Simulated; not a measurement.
# Wurtzite CdTe, cell of 4 atoms, part 2 of 2

PAW. The steps go on from the part before.

**4. r²SCAN on the same atoms**

in.yaml reads:

```yaml
crystal:
  lattice:
    - [4.584379, 0.000000, 0.000000]
    - [-2.292189, 3.970188, 0.000000]
    - [0.000000, 0.000000, 7.513377]
  atoms:
    - { symbol: Cd, position: [0.333333, 0.666667, 0.000249] }
    - { symbol: Cd, position: [0.666667, 0.333333, 0.500249] }
    - { symbol: Te, position: [0.333333, 0.666667, 0.374751] }
    - { symbol: Te, position: [0.666667, 0.333333, 0.874751] }
kpoints:
  mp_grid: { grid: [6, 6, 3] }
  band_path: { path: [VBM, CBM], npoints: 2 }
hamiltonian:
  xc: r2scan
scf:
  occupations: { method: fermi_dirac, width: 0.01 }
output:
  forces: true
  eigenvalues: true
  populations: true
```

On the command line:

```
$ dft run in.yaml --threads 8 --pin off --max-ram 17100MiB --runs-dir r --events-out ev --progress --plain
```

What it wrote:

```text
Pseudopotentials: kind: paw
Functional definition: r2SCAN
  parameter k0 = 0.174
  parameter k1 = 0.065
  parameter a1 = 4.9479
  exchange = r2scan_x(k0 = k0, k1 = k1, a1 = a1)
  correlation = r2scan_c
Crystal: 4 atoms, lattice volume = 136.750 Å³
Basis set: ecut = 500 eV, 3453 PW (Γ), exchange–correlation on 144×144×240 points (64 copies of the dense FFT grid, shifted against one another)
Bands: 44, of which v1, the nominal top of the filled ones, is band 36 counted from 1 (35 counted from 0)
Symmetry: 12 space group operations
Space group: P63mc (ITA 186), of the structure as read, at distance tolerance 5.2e-5 Å
k-points: 14 of 108 (time reversal used)
Non-local potential: Cd, projectors of the file, l = 0: 3, l = 1: 2, l = 2: 2, l = 3: 1
Non-local potential: Te, projectors of the file, l = 0: 2, l = 1: 2, l = 2: 2, l = 3: 2
PAW form: soft (Blöchl's): semilocal exchange-correlation on the pseudo side does not see the compensation charge
PAW frozen core: Cd, regenerated for the run's functional (the file was generated under x = pbe(κ = 0.804, μ = 0.2195149727645171), c = pbe(β = 0.06672455060314922))
PAW frozen core: Te, regenerated for the run's functional (the file was generated under x = pbe(κ = 0.804, μ = 0.2195149727645171), c = pbe(β = 0.06672455060314922))
PAW one-centre angular grid: Cd, 590 points (default); XC on 160 Gauss nodes
PAW one-centre angular grid: Te, 590 points (default); XC on 160 Gauss nodes
Initial density: superposition of atomic densities (neutral atoms: chi_scale 0, normalization atom), corrected by the library's trained network
Initial wavefunctions: pseudopotential atomic-orbital guess
Functional: x = r2scan, c = r2scan; τ floored in thin density (d = 2e-4 eV/Å³)
SCF iter   1: F=—  HF=-30528.230870 eV  |F-HF|=—  |Δ(HF+E_count)|=         —  Δρ=4.52e-3  dr2=1.70e-2  dr2_τ=2.16e-2  ethr=1.77e-3  ⟨swp⟩=7.9  Hψ=2566  notcnv=0
preconditioner: auto → Resta (q_TF=auto, 2.452 Å⁻¹)  ε∞=3.5  [insulator: Δε(μ)=1.271 eV  Ē_g=12.048 eV  σ=0.010 eV  W_gap=1.00  n_scr=34 (ndim 8)  ℏωp=19.1 eV  f_vac=0.189  D(μ)=0.00/eV (n_scr^D=0)  ε∞_Penn≈3.5]
SCF iter   2: F=—  HF=-30528.243674 eV  |F-HF|=—  |Δ(HF+E_count)|=   1.28e-2  Δρ=2.44e-3  dr2=3.81e-3  dr2_τ=7.46e-4  ethr=2.35e-5  ⟨swp⟩=3.0  Hψ=1131  notcnv=0  defer=36
SCF iter   3: F=—  HF=-30528.245776 eV  |F-HF|=—  |Δ(HF+E_count)|=   2.10e-3  Δρ=6.32e-4  dr2=4.94e-4  dr2_τ=1.70e-5  ethr=5.30e-6  ⟨swp⟩=3.1  Hψ=1204  notcnv=0  defer=36
SCF iter   4: F=—  HF=-30528.246017 eV  |F-HF|=—  |Δ(HF+E_count)|=   2.41e-4  Δρ=1.30e-4  dr2=4.02e-5  dr2_τ=1.60e-6  ethr=6.87e-7  ⟨swp⟩=2.0  Hψ=998  notcnv=0  defer=36
SCF iter   5: F=—  HF=-30528.246007 eV  |F-HF|=—  |Δ(HF+E_count)|=   9.73e-6  Δρ=5.53e-5  dr2=5.23e-6  dr2_τ=1.59e-7  ethr=5.58e-8  ⟨swp⟩=2.0  Hψ=972  notcnv=0  defer=36
SCF iter   6: F=—  HF=-30528.246011 eV  |F-HF|=—  |Δ(HF+E_count)|=   3.82e-6  Δρ=1.06e-5  dr2=2.48e-7  dr2_τ=3.77e-9  ethr=7.26e-9  ⟨swp⟩=2.0  Hψ=832  notcnv=0  defer=36
SCF iter   7: F=-30528.246011 eV  HF=-30528.246011 eV  |F-HF|=5.46e-9  |Δ(HF+E_count)|=   2.39e-7  Δρ=2.79e-6  dr2=1.11e-8  dr2_τ=3.30e-10  ethr=1.39e-10  ⟨swp⟩=10.1  Hψ=2738  notcnv=0
SCF 1 converged in 7 iterations: F = -30528.246011 eV  dr2 = 1.11e-8
NSCF: frozen V_eff on 28 k-points
NSCF: frozen V_eff on 28 k-points
NSCF: frozen V_eff on 9 k-points
NSCF: frozen V_eff on 3 k-points
NSCF: frozen V_eff on 3 k-points
NSCF: frozen V_eff on 3 k-points
NSCF: frozen V_eff on 3 k-points
NSCF: frozen V_eff on 3 k-points
NSCF: frozen V_eff on 3 k-points
SCF converged after 7 iterations
Free energy (F): -30528.246011 eV
Harris-Foulkes:  -30528.246011 eV  (|F-HF|=5.46e-9)
Internal energy: -30528.246011 eV  (E = F + TS)
E sigma→0 (E₀):  -30528.246011 eV
Fermi energy:    7.824863 eV
--- Per-component energies (eV) ---
  E_band       = -1658.267412
  E_kinetic    = 1371.851100
  E_local      = -10885.702434  (includes V_loc(G=0)·N_el)
  E_nonlocal   = -551.367390
  E_hartree    = 5490.391104
  E_xc         = -567.218248
  E_vxc        = -715.625592  (∫ρ·V_xc dr)
  E_paw        = -17585.858893  (= ΣΔE_a)
  E_vpaw       = -1906.659690  (= ΣTr[D̂ρ^β])
  E_aug_tail   = -0.000066  (compensation charges beyond the density's cutoff)
  E_vtau       = 48.455565  (kinetic-family band-sum trace: ∫τ·v_τ [+ j·A + Jᵃ·Aᵃ] dr)
  E_ewald      = -7799.781354
  E_core_change = -0.559830  (= ΣΔE_core)
  E_smearing   = -0.000000  (= −TS)
  E_closure    = 0.000000  (closes the sum)
  Σ components = -30528.246011   (vs F -30528.246011, Δ=0.00e0)
--- Forces (eV/Å), atoms counted from 1 ---
  atom   1  Cd     0.00000000     0.00000000     0.00445470
  atom   2  Cd    -0.00000000    -0.00000000     0.00445470
  atom   3  Te     0.00000000     0.00000000    -0.00445983
  atom   4  Te    -0.00000000    -0.00000000    -0.00445983
  max |Σ_I F_I| component: 1.03e-5 eV/Å
--- Band table (eV; the first three rows and the last of 14) ---
  k-point 0: bands = ["-97.7868", "-97.7868", "-57.9392", "-57.9391", "-57.9391", "-57.9391", "-57.9391", "-57.9391", "-29.6076", "-29.6075", "-29.6056", "-29.6056", "-29.6055", "-29.6055", "-29.5950", "-29.5950", "-29.5946", "-29.5946", "-4.3498", "-3.9462", "-1.4297", "-1.4235", "-1.4235", "-1.3729", "-1.3729", "-1.1732", "-1.1732", "-1.1411", "-1.1411", "-0.7786", "2.6844", "6.3582", "6.3582", "7.0935", "7.1621", "7.1621", "8.4807", "9.2221", "12.1340", "12.1340", "12.3742", "13.3546", "13.3546", "14.8808"]
  k-point 1: bands = ["-97.7869", "-97.7868", "-57.9392", "-57.9391", "-57.9391", "-57.9391", "-57.9391", "-57.9391", "-29.6076", "-29.6076", "-29.6056", "-29.6056", "-29.6055", "-29.6055", "-29.5949", "-29.5949", "-29.5947", "-29.5947", "-4.2453", "-4.0420", "-1.4127", "-1.4127", "-1.3875", "-1.3875", "-1.3457", "-1.1637", "-1.1637", "-1.1476", "-1.1476", "-1.0493", "3.5602", "5.4465", "6.5405", "6.5405", "6.9401", "6.9401", "9.4473", "9.5960", "12.2033", "12.3344", "12.3344", "12.9088", "12.9088", "13.8573"]
  k-point 2: bands = ["-97.7868", "-97.7868", "-57.9392", "-57.9392", "-57.9391", "-57.9391", "-57.9391", "-57.9391", "-29.6076", "-29.6075", "-29.6057", "-29.6056", "-29.6055", "-29.6054", "-29.5950", "-29.5949", "-29.5946", "-29.5945", "-4.2581", "-3.9076", "-1.4112", "-1.4045", "-1.3572", "-1.3472", "-1.3409", "-1.1823", "-1.1730", "-1.1532", "-1.1375", "-0.7198", "2.8238", "5.2831", "5.7997", "6.0262", "6.8681", "6.9543", "9.5626", "10.1040", "11.7399", "12.4963", "12.5636", "13.3311", "14.0434", "14.0714"]
  k-point 13: bands = ["-97.7868", "-97.7868", "-57.9392", "-57.9392", "-57.9392", "-57.9392", "-57.9391", "-57.9391", "-29.6073", "-29.6073", "-29.6056", "-29.6056", "-29.6055", "-29.6055", "-29.5947", "-29.5946", "-29.5946", "-29.5945", "-3.8520", "-3.8520", "-1.3443", "-1.3160", "-1.3160", "-1.2886", "-1.1758", "-1.1758", "-1.1747", "-1.1612", "-0.6199", "-0.6199", "2.9368", "2.9368", "4.3449", "4.9743", "5.7740", "5.7740", "10.7931", "10.7931", "11.6089", "13.2714", "13.2714", "13.3918", "15.2000", "15.2000"]
--- Löwdin populations: 4 sites ---
  site symbol       q [e]
     0     Cd     18.8147
     1     Cd     18.8147
     2     Te     16.9811
     3     Te     16.9811
  spilling = 0.005674 (of n_electrons = 72.000000)
```

Wall time 6 s (8 threads of AMD EPYC 7R43, shared host); peak memory 1 GiB.

At a 6×6×3 mesh the filled levels end at 7.162 eV and the empty ones begin at 8.481 eV, a spacing of 1.32 eV.

Between the zone's band edges, which the band path joins, the gap is 1.319 eV.

**5. Outcome**

The summary covers parts 1 to 2.

| level | time | top filled to lowest empty (eV) | gap over the zone (eV) | energy (eV/atom) | pressure (GPa) |
| --- | --- | --- | --- | --- | --- |
| PBEsol | 4.2 s (8 CPU threads) | 0.69 | 0.69 | -7543.1662 | 0.00 |
| HSE06 | 8.6 min (8 CPU threads) | 1.66 | 1.66 | -7621.8109 | - |
| r²SCAN | 6 s (8 CPU threads) | 1.32 | 1.32 | -7632.0615 | - |

At the same k points, PBEsol gives a spacing 0.98 eV smaller and r²SCAN gives a spacing 0.34 eV smaller than the 1.66 eV of HSE06. Exact exchange costs time: HSE06 ran about 120 times as long as PBEsol on the same kind of device. Spin–orbit coupling is left out, which matters for the band edges of the heavier elements here.
